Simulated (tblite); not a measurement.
# InNH2ClF (SMILES [NH2][In]([F])[Cl]) at GFN2-xTB

Aim: the energy change on altering one bond length of InNH2ClF at GFN2-xTB, from 2 runs. 

The calculation is run with tblite 0.8.0.

31 further runs of the same task are left out: 31 set aside as unsound or not needed.

## 1. Starting point

InNH2ClF has 6 atoms, charge 0, and is taken as a singlet. As SMILES, `[NH2][In]([F])[Cl]`. The shape was relaxed beforehand at GFN2-xTB.

Bond lengths: N1–In2 2.058 Å, In2–F3 1.973 Å, In2–Cl4 2.285 Å, N1–H5 1.018 Å, N1–H6 1.016 Å. Angles: N1–In2–F3 109.7°, N1–In2–Cl4 134.3°, F3–In2–Cl4 115.6°, In2–N1–H5 106.6°, In2–N1–H6 110.5°, H5–N1–H6 107.6°.

## 2. Vibrational wavenumbers at GFN2-xTB

geom.xyz reads:

```xyz
6

N      0.102423     1.239459    -0.401478
In     0.178892    -0.711196     0.251352
F     -0.687293    -1.890020    -1.072852
Cl     1.209092    -1.771070     1.994522
H     -0.613529     1.277019    -1.123602
H     -0.189596     1.855808     0.352038
```

run.py reads:

```python
import json
import numpy as np
from tblite.interface import Calculator
from tblite.interface import symbols_to_numbers
from ase.data import atomic_masses

symbols = list(map(str, np.loadtxt("geom.xyz", skiprows=2, usecols=0, dtype=str, ndmin=1)))
numbers = np.array(symbols_to_numbers(symbols))
positions = np.loadtxt("geom.xyz", skiprows=2, usecols=(1, 2, 3), ndmin=2) / 0.5291772

tb = Calculator("GFN2-xTB", numbers, positions, charge=0, uhf=0)
tb.set("verbosity", 0)
tb.set("accuracy", 0.01)
res = tb.singlepoint()
h = 0.005  # bohr
n = positions.size
H, D = np.zeros((n, n)), np.zeros((n, 3))
for a in range(n):
    g, d = [], []
    for sign in (1, -1):
        x = positions.ravel().copy()
        x[a] += sign * h
        tb.update(x.reshape(-1, 3))
        y = tb.singlepoint()
        g.append(y.get('gradient').ravel())
        d.append(y.get('dipole'))
    H[a], D[a] = (g[0] - g[1]) / (2 * h), (d[0] - d[1]) / (2 * h)
mass = np.repeat(atomic_masses[numbers], 3)
H = (H + H.T) / 2 / np.sqrt(np.outer(mass, mass))
# project out translations and rotations
com = positions - atomic_masses[numbers] @ positions / atomic_masses[numbers].sum()
T = [np.tile(v, len(numbers)) for v in np.eye(3)] + [np.cross(com, v).ravel() for v in np.eye(3)]
U, sv, _ = np.linalg.svd((np.array(T) * np.sqrt(mass)).T)
Q = U[:, (sv > 1e-3 * sv.max()).sum():]
w, V = np.linalg.eigh(Q.T @ H @ Q)
freq = np.sign(w) * np.sqrt(np.abs(w)) * 5140.487
inten = (((Q @ V).T / np.sqrt(mass)) @ D) ** 2
inten = inten.sum(axis=1) * 974.88
print(f"E = {res.get('energy'):.8f} Eh, max gradient {np.abs(res.get('gradient')).max():.2e} Eh/bohr")
print("mode   frequency/cm^-1   IR/(km/mol)")
for i, (v, s) in enumerate(zip(freq, inten), 1):
    print(f"{i:4d} {v:14.2f} {s:14.3f}")
zpe = freq[freq > 0].sum() / 2 / 219474.63
print(f"imaginary modes: {(freq < -10).sum()}, zero-point energy {zpe:.6f} Eh = {zpe * 627.5095:.4f} kcal/mol")
out = {k: np.asarray(res.get(k)).tolist() for k in ("energy", "gradient", "charges", "dipole", "orbital-energies", "orbital-occupations")}
out.update(symbols=symbols, positions=(positions * 0.529177210903).tolist(), frequencies=freq.tolist(), intensities=inten.tolist(), zpe=zpe)
json.dump(out, open("results.json", "w"))
```

Run with:

```console
$ python run.py
```

Output:

```text
E = -14.51398986 Eh, max gradient 2.40e-05 Eh/bohr
mode   frequency/cm^-1   IR/(km/mol)
   1          72.93          0.614
   2          94.73          5.465
   3          99.81         17.333
   4         162.27         54.946
   5         294.48          8.336
   6         349.59         59.267
   7         442.51         42.620
   8         687.74        122.962
   9         713.73         68.768
  10        1419.08         34.384
  11        3325.73         13.988
  12        3359.77          0.266
imaginary modes: 0, zero-point energy 0.025111 Eh = 15.7573 kcal/mol
```

Wall time 0.57 s (1 thread of Intel Xeon at 2.70GHz, shared host).

## 3. The distorted shape: energy and forces at GFN2-xTB

start.xyz reads:

```xyz
6

N      0.362636     1.593286    -0.004532
In     0.438806    -0.357424     0.648788
F     -0.687320    -1.890160    -1.072940
Cl     1.468876    -1.417314     2.391848
H     -0.353734     1.630986    -0.725662
H      0.070056     2.209106     0.749018
```

run.py reads:

```python
import json
import numpy as np
from ase.io import read
from tblite.ase import TBLite
from ase.units import kJ, mol as mol_
from ase.units import Debye

mol = read("start.xyz")
start = mol.get_positions()

mol.calc = TBLite(method="GFN2-xTB", accuracy=0.1, spin_polarization=1.0)
print(f"Potential energy: {mol.get_potential_energy() / (kJ / mol_):.6f} kJ/mol")
print(f"Dipole: {np.linalg.norm(mol.get_dipole_moment()) / Debye:.4f} D")
for a, q in zip(mol, mol.get_charges()):
    print(f"{a.symbol}{a.index + 1} {q:+.4f}")
print("Forces (eV/angstrom):")
for a, F in zip(mol, mol.get_forces()):
    print(f"{a.symbol:<2} {F[0]:11.6f} {F[1]:11.6f} {F[2]:11.6f}")
json.dump(dict(energy=mol.get_potential_energy(), forces=mol.get_forces().tolist(), dipole=mol.get_dipole_moment().tolist(), charges=mol.get_charges().tolist(),
               symbols=mol.get_chemical_symbols(), start=start.tolist(), final=mol.positions.tolist()), open("results.json", "w"))
```

Run with:

```console
$ python run.py
```

Output:

```text
------------------------------------------------------------
  cycle        total energy    energy error   density error
------------------------------------------------------------
      1     -14.19438435816  -1.4236648E+01   3.9782141E-01
      2     -14.40059869357  -2.0621434E-01   3.2873136E-01
      3     -14.40045816150   1.4053207E-04   2.6867817E-01
      4     -14.46906127634  -6.8603115E-02   1.5748609E-01
      5     -14.48416024018  -1.5098964E-02   4.7273135E-02
      6     -14.48467923672  -5.1899654E-04   4.3554065E-02
      7     -14.48784638626  -3.1671495E-03   1.2164532E-02
      8     -14.48820357920  -3.5719294E-04   3.5010824E-03
      9     -14.48817490383   2.8675366E-05   4.1866052E-03
     10     -14.48822739145  -5.2487622E-05   1.1950969E-03
     11     -14.48822929734  -1.9058830E-06   7.8026869E-04
     12     -14.48823022987  -9.3252989E-07   5.1625921E-04
     13     -14.48823120916  -9.7929230E-07   1.1650293E-04
     14     -14.48823127795  -6.8787966E-08   2.7869346E-05
     15     -14.48823127985  -1.9063311E-09   1.6792605E-05
     16     -14.48823127888   9.6905595E-10   2.4803831E-05
     17     -14.48823128099  -2.1078783E-09   8.6709331E-06
     18     -14.48823128116  -1.7077717E-10   1.9867800E-06
------------------------------------------------------------

 total:                                   0.010 sec
Potential energy: -38038.845995 kJ/mol
Dipole: 5.2328 D
N1 -0.3371
In2 +0.3317
F3 -0.3708
Cl4 -0.0385
H5 +0.2170
H6 +0.1976
Forces (eV/angstrom):
N     0.045189    0.160118   -0.102486
In   -0.842082   -1.301909   -1.232899
F     0.784921    1.120892    1.229992
Cl    0.064365   -0.021225    0.084299
H     0.000309    0.014006   -0.056171
H    -0.052702    0.028117    0.077264
```

Run time: 0.97 s. Hardware: 1 thread of Intel Xeon at 2.70GHz, shared host.

## 4. What came out

Level: GFN2-xTB.

| quantity | value |
| --- | --- |
| first shape: total energy | -14.51399 Eh |
| first shape: dipole moment | 3.51 D |
| first shape: HOMO energy | -11.87 eV |
| first shape: LUMO energy | -9.17 eV |
| first shape: HOMO–LUMO gap | 2.70 eV |
| first shape: largest force on an atom | 0.002 eV/Å |
| first shape: lowest harmonic wavenumber | 73 cm⁻¹ |
| first shape: highest harmonic wavenumber | 3360 cm⁻¹ |
| first shape: zero-point energy | 65.9 kJ/mol |
| distorted shape: total energy | -14.48823 Eh |
| distorted shape: dipole moment | 5.23 D |
| distorted shape: largest force on an atom | 1.981 eV/Å |
| energy change with the In2–F3 bond stretched from 1.973 to 2.565 Å | 0.701 eV |

What this shows: With the In2–F3 bond stretched from 1.973 to 2.565 Å the energy rises by 0.70 eV (16.2 kcal/mol). All 12 modes (first shape) are real, so the shape is a minimum at this level. Mulliken charges (distorted shape) run from -0.37 on F3 to +0.33 on In2.
